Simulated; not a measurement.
# TaAl5: one candidate of a structure search, part 2 of 2

Where does this trial cell of TaAl5 go when cell and atoms are let free?

DFT PBE, scalar-relativistic, plane waves, PAW. The steps go on from the part before.

## 4. Relaxation on the finer mesh

The end of the coarse run is made exact in the group found at a tolerance of 0.06 Å and reduced to its primitive cell.

The input, input.yaml:

```yaml
crystal:
  lattice:
    - [0.0, 3.6460494296, 3.6460494296]
    - [3.6460494296, 0.0, 3.6460494296]
    - [3.6460494296, 3.6460494296, 0.0]
  atoms:
    - { symbol: Ta, position: [0.0, 0.0, 0.0] }
    - { symbol: Al, position: [0.6254274351, 0.6254274351, 0.6254274351] }
    - { symbol: Al, position: [0.1237176947, 0.6254274351, 0.6254274351] }
    - { symbol: Al, position: [0.6254274351, 0.6254274351, 0.1237176947] }
    - { symbol: Al, position: [0.6254274351, 0.1237176947, 0.6254274351] }
    - { symbol: Al, position: [0.25, 0.25, 0.25] }
basis:
  ecutwfc: 420
kpoints:
  mp_grid: { grid: [10, 10, 10] }
hamiltonian:
  xc: pbe
scf:
  occupations: { method: gaussian, width: 0.1 }
output:
  forces: true
  stress: true
  eigenvalues: true
relax:
  adjacent_minimum: "off"
  f_tol: 0.01
  max_steps: 80
  cell: { stress_tol: 0.05 }
```

On the command line:

```bash
> dft run input.yaml --threads 1 --pin off --max-ram 2560MiB --backend cpu --events-out ev --progress --plain --runs-dir out
```

Standard output, cut to the lines that bear on the results:

```text
Warning: RAYON_NUM_THREADS=1 ignored (pool sized by the plan → 1); use --threads N
[...]
Pseudopotentials: kind: paw
Pseudopotential: Ta, paw, valence charge 13, recommended cutoff 420 eV (normal), Ta.paw
Pseudopotential: Al, paw, valence charge 3, recommended cutoff 420 eV (normal), Al.paw
Functional definition: PBE
[...]
Crystal: 6 atoms, lattice volume = 96.939 Å³
Basis set: ecut = 420 eV, 1917 PW (Γ), exchange–correlation on 72×72×72 points (8 copies of the dense FFT grid, shifted against one another)
Bands: 20, of which v1, the nominal top of the filled ones, is band 14 counted from 1 (13 counted from 0)
Symmetry: 24 space group operations
Space group: F-43m (ITA 216), of the structure as read, at distance tolerance 4.6e-5 Å
k-points: 47 of 1000 (time reversal used)
[...]
--- Relaxed structure (2 steps of the walk, 2 accepted, 1 SCFs on fresh bases) ---
  F+E_penalty+E_count = -12620.18517336 eV   max|allowed force component| = 5.843e-3 eV/Å   (the final SCF, on the basis selected at the relaxed cell)
  cell:  # Å, volume = 96.7104 Å³
    - [0.0, 3.6431839683290064, 3.6431839683290064]
    - [3.6431839683290064, 1.655995910691067e-33, 3.6431839683290064]
    - [3.6431839683290064, 3.6431839683290064, 1.8343339318424127e-33]
  atoms:
    - { symbol: Ta, position: [-1.9824236129540554e-20, 6.921310737641629e-35, 1.9824236129540566e-20] }
    - { symbol: Al, position: [0.6250823817459301, 0.6250823817459301, 0.6250823817459301] }
    - { symbol: Al, position: [0.12475285476220965, 0.6250823817459301, 0.6250823817459301] }
    - { symbol: Al, position: [0.6250823817459301, 0.6250823817459301, 0.12475285476220965] }
    - { symbol: Al, position: [0.6250823817459301, 0.12475285476220965, 0.6250823817459301] }
    - { symbol: Al, position: [0.25, 0.25, 0.25] }
```

It took 51 s on 1 thread of Intel Xeon at 2.50GHz (Skylake/Cascade Lake), shared host; peak memory 0.41 GiB.

Relaxation path:

| step | E - E(step 1) (eV/cell) | largest force component (eV/Å) | pressure (GPa) | volume (Å³) |
| --- | --- | --- | --- | --- |
| 1 | 0.0000 | 0.0824 | -0.20 | 96.94 |
| 2 | -0.0015 | 0.0059 | 0.05 | 96.71 |
| 3 | -0.0015 | 0.0058 | 0.05 | 96.71 |

Step 1 is the start. Step 3 repeats the geometry before it on a plane-wave basis chosen anew for that cell, so its energy need not be comparable with the rows above.

Lengths and angles in the start's conventional setting:

|  | before | after | change |
| --- | --- | --- | --- |
| a (Å) | 7.292 | 7.286 | -0.1 % |
| b (Å) | 7.292 | 7.286 | -0.1 % |
| c (Å) | 7.292 | 7.286 | -0.1 % |
| volume (Å³/atom) | 16.16 | 16.12 | -0.2 % |
| shortest distance (Å) | 2.569 | 2.574 | +0.2 % |
| space group (0.01 Å) | F-43m | F-43m | same |

Forces and stress were held to the start's 24 operations: a distortion of lower symmetry was not tested.

## 5. Variant: mixing.algorithm msr1, mixing.beta 0.7

input.yaml, as its differences from that of step 4:

```diff
@@ -20,6 +20,7 @@
   occupations: { method: gaussian, width: 0.1 }
+  mixing: { algorithm: msr1, beta: 0.7 }
 output:
   forces: true
+  eigenvalues: true
   stress: true
-  eigenvalues: true
 relax:
```

On the command line:

```bash
> dft run input.yaml --threads 1 --pin off --max-ram 2560MiB --backend cpu --events-out ev --progress --plain --runs-dir out
```

Standard output, cut to the lines that bear on the results:

```text
Warning: RAYON_NUM_THREADS=1 ignored (pool sized by the plan → 1); use --threads N
[...]
[... 4 set-up lines as earlier in the session ...]
[...]
Crystal: 6 atoms, lattice volume = 96.939 Å³
Basis set: ecut = 420 eV, 1917 PW (Γ), exchange–correlation on 72×72×72 points (8 copies of the dense FFT grid, shifted against one another)
Bands: 20, of which v1, the nominal top of the filled ones, is band 14 counted from 1 (13 counted from 0)
[... 2 set-up lines as earlier in the session ...]
k-points: 47 of 1000 (time reversal used)
[...]
--- Relaxed structure (2 steps of the walk, 2 accepted, 1 SCFs on fresh bases) ---
  F+E_penalty+E_count = -12620.18517336 eV   max|allowed force component| = 5.850e-3 eV/Å   (the final SCF, on the basis selected at the relaxed cell)
  cell:  # Å, volume = 96.7103 Å³
    - [-4.331066227961252e-34, 3.643182401262779, 3.643182401262779]
    - [3.643182401262779, 1.1464587074015078e-33, 3.643182401262779]
    - [3.643182401262779, 3.643182401262779, 1.4776578895397212e-33]
  atoms:
    - { symbol: Ta, position: [-4.9560590323851404e-20, 4.9560590323851404e-20, 2.973635419431092e-20] }
    - { symbol: Al, position: [0.6250824039750987, 0.6250824039750987, 0.6250824039750987] }
    - { symbol: Al, position: [0.12475278807470414, 0.6250824039750987, 0.6250824039750988] }
    - { symbol: Al, position: [0.6250824039750987, 0.6250824039750987, 0.12475278807470414] }
    - { symbol: Al, position: [0.6250824039750987, 0.12475278807470414, 0.6250824039750988] }
    - { symbol: Al, position: [0.25000000000000006, 0.25000000000000006, 0.25000000000000006] }
```

It took 47 s on 1 thread of Intel Xeon at 2.50GHz (Skylake/Cascade Lake), shared host; peak memory 0.41 GiB.

| run | ending | energy change | pressure (GPa) | gap (eV) | force (eV/Å) | cycles | time |
| --- | --- | --- | --- | --- | --- | --- | --- |
| step 4 | converged | 0 | 0.0 | 0.00 | 0.01 | - | 51 s |
| variant | converged | 0.0 meV/atom | 0.0 | 0.00 | 0.01 | - | 47 s |

Same state: the changed mixing leaves the energy within 0.5 meV/atom.

## 6. Results

This closing draws on all 2 parts. Changes of volume or cell count from the first structure of part 1.

| quantity | value |
| --- | --- |
| symmetry at the end (tolerance 0.05 Å) | space group F-43m (No. 216) |
| conventional cell | a = 7.286 Å, b = 7.286 Å, c = 7.286 Å, α = 90.00°, β = 90.00°, γ = 90.00° |
| volume | 16.12 Å³/atom |
| energy over the elements | -0.07 eV/atom |
| gap on the mesh | none (metal) |

**Reading.** The space group F-43m (No. 216) is kept, and the volume per atom grows by 5.3 % from the first guess. It lies below the elements, which doesn't yet make it stable: competing phases were not computed in this session. No finished test with a distortion of lower symmetry is shown, so the end may be a saddle point. Spin-orbit coupling is left out for Ta.
